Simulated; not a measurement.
# ClGaH4N2: molecular dynamics

Aim: follow the molecule's vibrations and see whether its bonds hold. The start is relaxed first. Runs: 150 steps of 1 fs at constant energy, with velocities drawn for 300 K; 150 steps of 0.5 fs under a Langevin thermostat, set from 200 K to 600 K by a schedule.

All numbers below are computed with an electronic-structure code (RKS revPBE-D4/def2-SVP).

### 1 The system as given

Bond lengths: Ga1–Cl2 2.240 Å, Ga1–N3 1.930 Å, N3–H4 1.060 Å, N3–H5 1.060 Å, Ga1–N6 1.930 Å, N6–H7 1.060 Å, N6–H8 1.060 Å. Angles: Cl2–Ga1–N3 120.0°, Cl2–Ga1–N6 120.0°, N3–Ga1–N6 120.0°, Ga1–N3–H4 120.0°, Ga1–N3–H5 120.0°, H4–N3–H5 120.0°, Ga1–N6–H7 120.0°, Ga1–N6–H8 120.0°, H7–N6–H8 120.0°.

Structure file:

```xyz
8

Ga    0.0000    0.0000    0.0000
Cl    0.0000    0.0000    2.2400
N     1.6714    0.0000   -0.9650
H     2.1380   -0.9179   -1.2168
H     2.1227    0.9179   -1.2432
N    -1.6714    0.0000   -0.9650
H    -2.3403   -0.8164   -0.8664
H    -1.9204    0.8164   -1.5936
```

### 2 Relaxing the start

Contents of input.yaml:

```yaml
crystal:
  periodic: [false, false, false]
  atoms:
    - { symbol: Ga, position_ang: [0.0, 0.0, 0.0] }
    - { symbol: Cl, position_ang: [0.0, 0.0, 2.24] }
    - { symbol: "N", position_ang: [1.6714, 0.0, -0.965] }
    - { symbol: H, position_ang: [2.138, -0.9179, -1.2168] }
    - { symbol: H, position_ang: [2.1227, 0.9179, -1.2432] }
    - { symbol: "N", position_ang: [-1.6714, 0.0, -0.965] }
    - { symbol: H, position_ang: [-2.3403, -0.8164, -0.8664] }
    - { symbol: H, position_ang: [-1.9204, 0.8164, -1.5936] }
basis:
  gaussian: { orbitals: def2-SVP }
hamiltonian:
  xc: revpbe
  dispersion: d4
relax:
  f_tol: 0.02
  max_steps: 40
output:
  orbitals: {}
```

Command:

```console
dft run input.yaml --threads 2 --pin off --max-ram 3072MiB --backend cpu --events-out ev --progress --plain --runs-dir out
```

The log of the run (excerpt; [...] marks lines left out):

```text
Warning: RAYON_NUM_THREADS=2 ignored (pool sized by the plan → 2); use --threads N
[...]
Functional definition: revPBE
[...]
1126 factors; their error is unknown
[...]
mean field -67927.35977556 eV, -2496.2844289336 hartree, gradient 1.2e-5 eV, S^2 0.000000; 0 other end points of the search recorded, 0 dependent functions left out
[...]
reference -67927.35982562 eV, -2496.2844307733 hartree; 33, 33 occupied and 65, 65 virtual orbitals, 1126 factors
relax step   1: F+E_penalty+E_count = -67927.76531340 eV  Δ(F+E_penalty+E_count) = +0.000e0 eV  max|allowed force component| = 1.646e0 eV/Å  Δτ_max = 0.0000 Å  (29 SCF iters, accepted)
[...]
relax step   4: F+E_penalty+E_count = -67928.59758115 eV  Δ(F+E_penalty+E_count) = -1.728e-1 eV  max|allowed force component| = 7.338e-1 eV/Å  Δτ_max = 0.2000 Å  (34 SCF iters, accepted)
[...]
relax step   7: F+E_penalty+E_count = -67928.78046022 eV  Δ(F+E_penalty+E_count) = -4.139e-2 eV  max|allowed force component| = 2.210e-1 eV/Å  Δτ_max = 0.1997 Å  (28 SCF iters, accepted)
[...]
relax step  10: F+E_penalty+E_count = -67928.86433550 eV  Δ(F+E_penalty+E_count) = -1.469e-2 eV  max|allowed force component| = 7.318e-2 eV/Å  Δτ_max = 0.1748 Å  (28 SCF iters, accepted)
[...]
relax step  13: F+E_penalty+E_count = -67928.86596034 eV  Δ(F+E_penalty+E_count) = -6.719e-5 eV  max|allowed force component| = 4.852e-2 eV/Å  Δτ_max = 0.0110 Å  (28 SCF iters, accepted)
[...]
relax step  14: F+E_penalty+E_count = -67928.86607395 eV  Δ(F+E_penalty+E_count) = -1.136e-4 eV  max|allowed force component| = 3.772e-3 eV/Å  Δτ_max = 0.0056 Å  (29 SCF iters, accepted)
1126 factors; their error is unknown
[...]
mean field -67928.43006031 eV, -2496.3237611729 hartree, gradient 2.3e-5 eV, S^2 0.000000; 1 other end points of the search recorded, 0 dependent functions left out
[...]
reference -67928.43010629 eV, -2496.3237628626 hartree; 33, 33 occupied and 65, 65 virtual orbitals, 1126 factors
Total energy: -67928.86611993 eV, -2496.3397860683 hartree
Atom 0 at    -0.002642     0.027638    -0.119365 Å, force     0.000668    -0.000066    -0.003349 eV/Å
Atom 1 at    -0.014734     0.160665     2.054423 Å, force    -0.000015     0.000146     0.002469 eV/Å
Atom 2 at     1.602398     0.276550    -0.970487 Å, force     0.000859     0.001373     0.003772 eV/Å
Atom 3 at     1.745621    -0.151082    -1.889437 Å, force     0.000394    -0.000833    -0.001545 eV/Å
Atom 4 at     2.450028     0.180346    -0.404773 Å, force    -0.000524    -0.000397    -0.001714 eV/Å
Atom 5 at    -1.598285    -0.324376    -0.951752 Å, force    -0.001279     0.000340     0.002207 eV/Å
Atom 6 at    -2.451757    -0.158917    -0.411380 Å, force    -0.000186    -0.000470    -0.001220 eV/Å
Atom 7 at    -1.730630    -0.010823    -1.917229 Å, force     0.000084    -0.000093    -0.000619 eV/Å
Dipole moment:     0.003322    -0.032614    -0.544071 e Å
```

Run time: 10 s. Hardware: 2 threads of AMD EPYC 9R45 (Zen 5), shared host; peak memory 0.16 GiB.

Step by step:

```
step  energy from step 1 (eV)  largest force component (eV/Å)
   1                   0.0000                          1.6456
   2                  -0.4289                          1.1630
   3                  -0.6595                          0.8877
   4                  -0.8323                          0.7338
   5                  -0.9274                          0.7638
   6                  -0.9738                          0.6446
   7                  -1.0151                          0.2210
   8                  -1.0504                          0.2705
   9                  -1.0843                          0.1865
  10                  -1.0990                          0.0732
  11                  -1.1001                          0.0765
  12                  -1.1006                          0.0285
  13                  -1.1006                          0.0485
  14                  -1.1008                          0.0038
```

Step 1 is the start.

After: Bond lengths: Ga1–Cl2 2.178 Å, Ga1–N3 1.834 Å, N3–H4 1.024 Å, N3–H5 1.024 Å, Ga1–N6 1.834 Å, N6–H7 1.024 Å, N6–H8 1.024 Å. Angles: Cl2–Ga1–N3 117.4°, Cl2–Ga1–N6 117.4°, N3–Ga1–N6 125.2°, Ga1–N3–H4 118.8°, Ga1–N3–H5 117.1°, H4–N3–H5 109.9°, Ga1–N6–H7 117.1°, Ga1–N6–H8 118.8°, H7–N6–H8 109.9°.

### 3 Run 1

150 steps of 1 fs at constant energy, with velocities drawn for 300 K, from the relaxed start.

Contents of input.yaml:

```yaml
crystal:
  periodic: [false, false, false]
  atoms:
    - { symbol: Ga, position_ang: [-0.002642, 0.027638, -0.119365] }
    - { symbol: Cl, position_ang: [-0.014734, 0.160665, 2.054423] }
    - { symbol: "N", position_ang: [1.602398, 0.27655, -0.970487] }
    - { symbol: H, position_ang: [1.745621, -0.151082, -1.889437] }
    - { symbol: H, position_ang: [2.450028, 0.180346, -0.404773] }
    - { symbol: "N", position_ang: [-1.598285, -0.324376, -0.951752] }
    - { symbol: H, position_ang: [-2.451757, -0.158917, -0.41138] }
    - { symbol: H, position_ang: [-1.73063, -0.010823, -1.917229] }
basis:
  gaussian: { orbitals: def2-SVP }
hamiltonian:
  xc: revpbe
  dispersion: d4
md:
  timestep: 1.0
  n_steps: 150
  ensemble: nve
  temperature: 300.0
  initial_velocities: maxwell_boltzmann
  seed: 121323
```

Command:

```console
dft run input.yaml --threads 2 --pin off --max-ram 3072MiB --backend cpu --events-out ev --progress --plain --runs-dir out
```

The log of the run (excerpt; [...] marks lines left out):

```text
Warning: RAYON_NUM_THREADS=2 ignored (pool sized by the plan → 2); use --threads N
[...]
[... 1 set-up line as earlier in the session ...]
[...]
1126 factors; their error is unknown
[...]
mean field -67928.43005129 eV, -2496.3237608412 hartree, gradient 3.4e-5 eV, S^2 0.000000; 0 other end points of the search recorded, 0 dependent functions left out
[...]
reference -67928.43009752 eV, -2496.3237625403 hartree; 33, 33 occupied and 65, 65 virtual orbitals, 1126 factors
md step     0: t =     0.00 fs  T =   300.0 K  F+E_penalty+E_count = -67928.86606490 eV  E_kin = 0.232668 eV  conserved = -67928.63339690 eV  (27 SCF iters)
[...]
md step    19: t =    19.00 fs  T =   172.8 K  F+E_penalty+E_count = -67928.76679923 eV  E_kin = 0.134051 eV  conserved = -67928.63274790 eV  (29 SCF iters, 3 dispersion substeps)
[...]
md step    38: t =    38.00 fs  T =   155.7 K  F+E_penalty+E_count = -67928.75156853 eV  E_kin = 0.120786 eV  conserved = -67928.63078288 eV  (28 SCF iters, 3 dispersion substeps)
[...]
md step    57: t =    57.00 fs  T =   184.1 K  F+E_penalty+E_count = -67928.77236449 eV  E_kin = 0.142748 eV  conserved = -67928.62961628 eV  (29 SCF iters, 3 dispersion substeps)
[...]
md step    74: t =    74.00 fs  T =   125.6 K  F+E_penalty+E_count = -67928.72593156 eV  E_kin = 0.097392 eV  conserved = -67928.62853972 eV  (31 SCF iters, 3 dispersion substeps)
md step    75: t =    75.00 fs  T =   151.3 K  F+E_penalty+E_count = -67928.74814069 eV  E_kin = 0.117369 eV  conserved = -67928.63077131 eV  (30 SCF iters, 3 dispersion substeps)
```

### 4 The log goes on: dynamics from the start

The log, continued (excerpt; [...] marks lines left out):

```text
md step    76: t =    76.00 fs  T =   132.3 K  F+E_penalty+E_count = -67928.73175946 eV  E_kin = 0.102598 eV  conserved = -67928.62916144 eV  (30 SCF iters, 3 dispersion substeps)
[...]
md step    94: t =    94.00 fs  T =   156.6 K  F+E_penalty+E_count = -67928.75147946 eV  E_kin = 0.121435 eV  conserved = -67928.63004454 eV  (30 SCF iters, 3 dispersion substeps)
[...]
md step   112: t =   112.00 fs  T =   171.3 K  F+E_penalty+E_count = -67928.75919070 eV  E_kin = 0.132827 eV  conserved = -67928.62636414 eV  (29 SCF iters, 3 dispersion substeps)
[...]
md step   130: t =   130.00 fs  T =   106.6 K  F+E_penalty+E_count = -67928.70660153 eV  E_kin = 0.082651 eV  conserved = -67928.62395079 eV  (30 SCF iters, 3 dispersion substeps)
[...]
Total energy: -67928.77127078 eV, -2496.3363004264 hartree
Atom 0 at    -0.008965     0.006200    -0.093641 Å, force     0.070308     0.018117    -0.504782 eV/Å
Atom 1 at     0.000922     0.172860     2.074089 Å, force     0.031325    -0.051295    -0.100133 eV/Å
Atom 2 at     1.559986     0.243428    -1.023413 Å, force     0.718657     0.158126     0.476046 eV/Å
Atom 3 at     1.686815     0.220929    -2.049629 Å, force    -0.096939    -0.012404     0.645418 eV/Å
Atom 4 at     2.450174     0.407175    -0.498006 Å, force    -0.812560    -0.124383    -0.678611 eV/Å
Atom 5 at    -1.591941    -0.189178    -1.030589 Å, force     0.764815     0.547424    -0.153625 eV/Å
Atom 6 at    -2.287420    -0.826645    -0.672741 Å, force    -0.486973    -0.380367     0.130457 eV/Å
Atom 7 at    -1.448392    -0.306418    -2.042396 Å, force    -0.188634    -0.155217     0.185229 eV/Å
Dipole moment:     0.118488    -0.204223    -0.561266 e Å
```

Wall time 92 s (2 threads of AMD EPYC 9R45 (Zen 5), shared host); peak memory 0.16 GiB.

### 5 The trajectory

The trajectory, every 8 steps (energies from step 0):

```csv
time (fs),T (K),potential energy change (meV/atom),total energy change (meV/atom)
0.0,300,0.0,0.00
8.0,188,11.7,0.80
16.0,88,21.8,1.22
24.0,134,16.6,0.51
32.0,157,13.9,0.11
40.0,110,19.5,1.08
48.0,166,13.7,0.73
56.0,211,8.8,0.25
64.0,134,16.9,0.77
72.0,87,21.6,0.98
80.0,156,14.3,0.41
88.0,135,16.6,0.64
96.0,120,18.3,0.88
104.0,219,8.1,0.23
112.0,171,13.4,0.88
120.0,121,18.4,1.06
128.0,181,12.0,0.40
136.0,177,12.1,0.14
144.0,89,21.6,1.24
150.0,181,11.9,0.36
```

time (fs), T (K) and a bar:
```
      0.0        300 ##############################
      7.0        148 ##########
     13.0        191 ################
     20.0        110 #####
     26.0         70 
     33.0        154 ###########
     39.0        105 #####
     46.0        202 #################
     52.0        189 ################
     59.0        149 ##########
     65.0        167 #############
     72.0         87 ##
     78.0        117 ######
     85.0        160 ############
     91.0        112 ######
     98.0        162 ############
    104.0        219 ###################
    111.0        147 ##########
    117.0        176 ##############
    124.0        158 ############
    130.0        107 #####
    137.0        175 ##############
    143.0         97 ####
    150.0        181 ###############
```

Maxima of the velocity power spectrum (cm⁻¹, relative height; resolution about 440 cm⁻¹): 280 (100), 3560 (85).

### 6 Snapshots as a file

Positions (Å) and forces (eV/Å):

```xyz
8
time_fs=19.0 T=173 dE=0.0993
Ga    0.005    0.006   -0.128   -0.091    0.120   -0.138
Cl   -0.024    0.175    2.019    0.045   -0.103    0.426
N     1.612    0.278   -0.914    0.016    0.158    0.398
H     1.778    0.172   -1.903    0.158   -0.151   -0.511
H     2.458    0.194   -0.351    0.083    0.052   -0.053
N    -1.618   -0.253   -0.892    0.317    0.197   -0.689
H    -2.357   -0.604   -0.302   -0.578   -0.017    0.138
H    -1.909    0.051   -1.831    0.050   -0.255    0.429
8
time_fs=38.0 T=156 dE=0.1145
Ga    0.009   -0.010   -0.142    0.045    0.162   -0.108
Cl   -0.030    0.181    2.019    0.053   -0.096    0.224
N     1.656    0.300   -0.895   -0.969    0.044    0.827
H     1.830    0.210   -1.873    0.304   -0.143   -0.999
H     2.496    0.353   -0.328    0.162    0.003    0.133
N    -1.675   -0.208   -0.848    1.026    0.570   -1.265
H    -2.393   -0.622   -0.283   -0.657   -0.287    0.300
H    -1.884   -0.139   -1.864    0.036   -0.253    0.888
8
time_fs=56.0 T=211 dE=0.0707
Ga    0.013   -0.020   -0.155   -0.204    0.048    0.565
Cl   -0.030    0.178    2.038    0.082    0.000   -0.187
N     1.627    0.325   -0.899    0.600    0.257    0.519
H     1.976    0.053   -1.815   -0.044   -0.069   -0.133
H     2.395    0.478   -0.221   -0.344   -0.149   -0.459
N    -1.674   -0.150   -0.848    0.407   -0.190   -1.419
H    -2.385   -0.481   -0.217   -0.530   -0.267    0.599
H    -1.783   -0.648   -1.756    0.034    0.370    0.515
8
time_fs=75.0 T=151 dE=0.1179
Ga    0.010   -0.026   -0.147    0.086    0.170    0.291
Cl   -0.023    0.175    2.045   -0.007    0.035   -0.114
N     1.631    0.373   -0.913    0.399    0.048    0.459
H     1.890   -0.159   -1.740    0.084   -0.089   -0.422
H     2.454    0.398   -0.280   -0.521   -0.056   -0.214
N    -1.680   -0.128   -0.914    0.430   -0.684   -0.800
H    -2.307   -0.319   -0.145   -0.692   -0.004    0.698
H    -1.819   -0.954   -1.540    0.222    0.580    0.103
8
time_fs=94.0 T=157 dE=0.1146
Ga    0.005   -0.024   -0.127   -0.213    0.075   -0.437
Cl   -0.016    0.175    2.041    0.034    0.060    0.095
N     1.635    0.389   -0.944    0.233   -0.434    0.892
H     1.839   -0.055   -1.844   -0.094   -0.027   -0.193
H     2.417    0.127   -0.299   -0.472    0.273   -0.462
N    -1.660   -0.163   -0.939    0.864   -0.482   -1.051
H    -2.483   -0.112   -0.371   -0.707    0.063    0.853
H    -1.847   -0.882   -1.667    0.356    0.473    0.303
8
time_fs=112.0 T=171 dE=0.1069
Ga   -0.004   -0.016   -0.121    0.317    0.051    0.444
Cl   -0.008    0.180    2.044   -0.045   -0.035    0.083
N     1.583    0.337   -0.928    1.687   -0.421   -0.371
H     1.641    0.229   -1.964    0.070    0.015    0.756
H     2.504    0.048   -0.476   -1.450    0.441   -0.672
N    -1.590   -0.186   -0.953    0.381   -0.145   -1.312
H    -2.427   -0.232   -0.414   -1.021   -0.133    0.594
H    -1.704   -0.611   -1.887    0.061    0.226    0.477
8
time_fs=131.0 T=160 dE=0.1141
Ga   -0.004   -0.005   -0.102   -0.258    0.002   -0.270
Cl   -0.002    0.181    2.056   -0.025   -0.112    0.088
N     1.569    0.282   -0.973    1.192   -0.055   -0.126
H     1.613    0.404   -2.002    0.083   -0.210    0.666
H     2.514    0.105   -0.541   -1.221    0.309   -0.577
N    -1.598   -0.200   -1.003    1.182    0.572   -0.579
H    -2.394   -0.611   -0.561   -0.847   -0.386    0.340
H    -1.592   -0.300   -2.029   -0.106   -0.119    0.457
8
time_fs=150.0 T=181 dE=0.0948
Ga   -0.009    0.006   -0.094    0.070    0.018   -0.505
Cl    0.001    0.173    2.074    0.031   -0.051   -0.100
N     1.560    0.243   -1.023    0.719    0.158    0.476
H     1.687    0.221   -2.050   -0.097   -0.012    0.645
H     2.450    0.407   -0.498   -0.813   -0.124   -0.679
N    -1.592   -0.189   -1.031    0.765    0.547   -0.154
H    -2.287   -0.827   -0.673   -0.487   -0.380    0.131
H    -1.448   -0.306   -2.042   -0.189   -0.155    0.185
```

Reading of run 1. The temperature starts at 300 K and averages 150 K in the second half, where it ranges from 70 to 220 K. About half is expected from a start at a minimum: kinetic energy passes into potential energy until both shares match. The total energy strays from its start by at most 1.32 meV/atom, 8.9 % of the mean kinetic energy, which is poor: the step of 1 fs is too long for the fastest motion. The bonds all hold.

### 7 Run 2

150 steps of 0.5 fs under a Langevin thermostat, set from 200 K to 600 K by a schedule, starting from the last frame of an earlier run, with new velocities.

Contents of input.yaml:

```yaml
crystal:
  periodic: [false, false, false]
  atoms:
    - { symbol: Ga, position_ang: [-0.008965, 0.0062, -0.093641] }
    - { symbol: Cl, position_ang: [0.000922, 0.17286, 2.074089] }
    - { symbol: "N", position_ang: [1.559986, 0.243428, -1.023413] }
    - { symbol: H, position_ang: [1.686815, 0.220929, -2.049629] }
    - { symbol: H, position_ang: [2.450174, 0.407175, -0.498006] }
    - { symbol: "N", position_ang: [-1.591941, -0.189178, -1.030589] }
    - { symbol: H, position_ang: [-2.28742, -0.826645, -0.672741] }
    - { symbol: H, position_ang: [-1.448392, -0.306418, -2.042396] }
basis:
  gaussian: { orbitals: def2-SVP }
hamiltonian:
  xc: revpbe
  dispersion: d4
md:
  timestep: 0.5
  n_steps: 150
  ensemble: nvt_langevin
  temperature: 200.0
  initial_velocities: maxwell_boltzmann
  seed: 999670
  friction: 0.02
  temperature_schedule:
    - { n_steps: 37, end_temperature: 200.0 }
    - { n_steps: 113, end_temperature: 600.0 }
```

Command:

```console
dft run input.yaml --threads 2 --pin off --max-ram 3072MiB --backend cpu --events-out ev --progress --plain --runs-dir out
```

The log of the run (excerpt; [...] marks lines left out):

```text
Warning: RAYON_NUM_THREADS=2 ignored (pool sized by the plan → 2); use --threads N
[...]
[... 1 set-up line as earlier in the session ...]
[...]
1126 factors; their error is unknown
[...]
mean field -67928.33806164 eV, -2496.3203802841 hartree, gradient 7.6e-5 eV, S^2 0.000000; 0 other end points of the search recorded, 0 dependent functions left out
[...]
reference -67928.33810819 eV, -2496.3203819945 hartree; 33, 33 occupied and 65, 65 virtual orbitals, 1126 factors
md step     0: t =     0.00 fs  T =   175.0 K (target 200.0 K)  F+E_penalty+E_count = -67928.77121875 eV  E_kin = 0.180964 eV  (27 SCF iters)
[...]
md step    19: t =     9.50 fs  T =   244.3 K (target 200.0 K)  F+E_penalty+E_count = -67928.78394000 eV  E_kin = 0.252594 eV  (30 SCF iters, 3 dispersion substeps)
[...]
md step    38: t =    19.00 fs  T =   166.5 K (target 201.8 K)  F+E_penalty+E_count = -67928.74567519 eV  E_kin = 0.172193 eV  (30 SCF iters, 3 dispersion substeps)
[...]
md step    57: t =    28.50 fs  T =   176.1 K (target 269.0 K)  F+E_penalty+E_count = -67928.76212935 eV  E_kin = 0.182095 eV  (29 SCF iters, 3 dispersion substeps)
[...]
md step    74: t =    37.00 fs  T =   116.3 K (target 329.2 K)  F+E_penalty+E_count = -67928.67129931 eV  E_kin = 0.120282 eV  (30 SCF iters, 3 dispersion substeps)
md step    75: t =    37.50 fs  T =   102.3 K (target 332.7 K)  F+E_penalty+E_count = -67928.66286191 eV  E_kin = 0.105742 eV  (30 SCF iters, 3 dispersion substeps)
```

### 8 The output, continued: dynamics from the last frame of an earlier run

The log, continued (excerpt; [...] marks lines left out):

```text
md step    76: t =    38.00 fs  T =   103.1 K (target 336.3 K)  F+E_penalty+E_count = -67928.65710435 eV  E_kin = 0.106635 eV  (30 SCF iters, 3 dispersion substeps)
[...]
md step    94: t =    47.00 fs  T =   162.5 K (target 400.0 K)  F+E_penalty+E_count = -67928.67979933 eV  E_kin = 0.168007 eV  (30 SCF iters, 3 dispersion substeps)
[...]
md step   112: t =    56.00 fs  T =   128.5 K (target 463.7 K)  F+E_penalty+E_count = -67928.64170047 eV  E_kin = 0.132873 eV  (30 SCF iters, 3 dispersion substeps)
[...]
md step   130: t =    65.00 fs  T =   224.6 K (target 527.4 K)  F+E_penalty+E_count = -67928.63327869 eV  E_kin = 0.232293 eV  (30 SCF iters, 3 dispersion substeps)
[...]
md step   148: t =    74.00 fs  T =   432.3 K (target 591.2 K)  F+E_penalty+E_count = -67928.66874329 eV  E_kin = 0.447011 eV  (30 SCF iters, 3 dispersion substeps)
[...]
md step   150: t =    75.00 fs  T =   512.0 K (target 598.2 K)  F+E_penalty+E_count = -67928.66606435 eV  E_kin = 0.529428 eV  (28 SCF iters, 3 dispersion substeps)
Total energy: -67928.66611119 eV, -2496.3324358827 hartree
Atom 0 at     0.073698     0.027046    -0.082671 Å, force    -0.152843     0.190466     0.243353 eV/Å
Atom 1 at    -0.144229     0.045914     2.056948 Å, force    -0.032412    -0.043751     0.382733 eV/Å
Atom 2 at     1.649384     0.436708    -0.832284 Å, force     0.070495     0.252885    -2.475775 eV/Å
Atom 3 at     1.701750     0.453544    -1.901567 Å, force    -0.028776    -0.025988     1.787936 eV/Å
Atom 4 at     2.560248     0.321261    -0.433857 Å, force     0.818365    -0.129454     0.422257 eV/Å
Atom 5 at    -1.353440     0.045479    -1.230300 Å, force    -0.894066    -0.399297     0.225108 eV/Å
Atom 6 at    -2.263366    -0.143028    -0.736472 Å, force     0.783453    -0.068916    -0.761771 eV/Å
Atom 7 at    -1.164546    -0.664588    -1.962622 Å, force    -0.564217     0.224055     0.176159 eV/Å
Dipole moment:     0.121186    -0.310083    -0.481287 e Å
```

Run time: 91 s. Hardware: 2 threads of AMD EPYC 9R45 (Zen 5), shared host; peak memory 0.16 GiB.

(Part 1 of 2 ends here.)
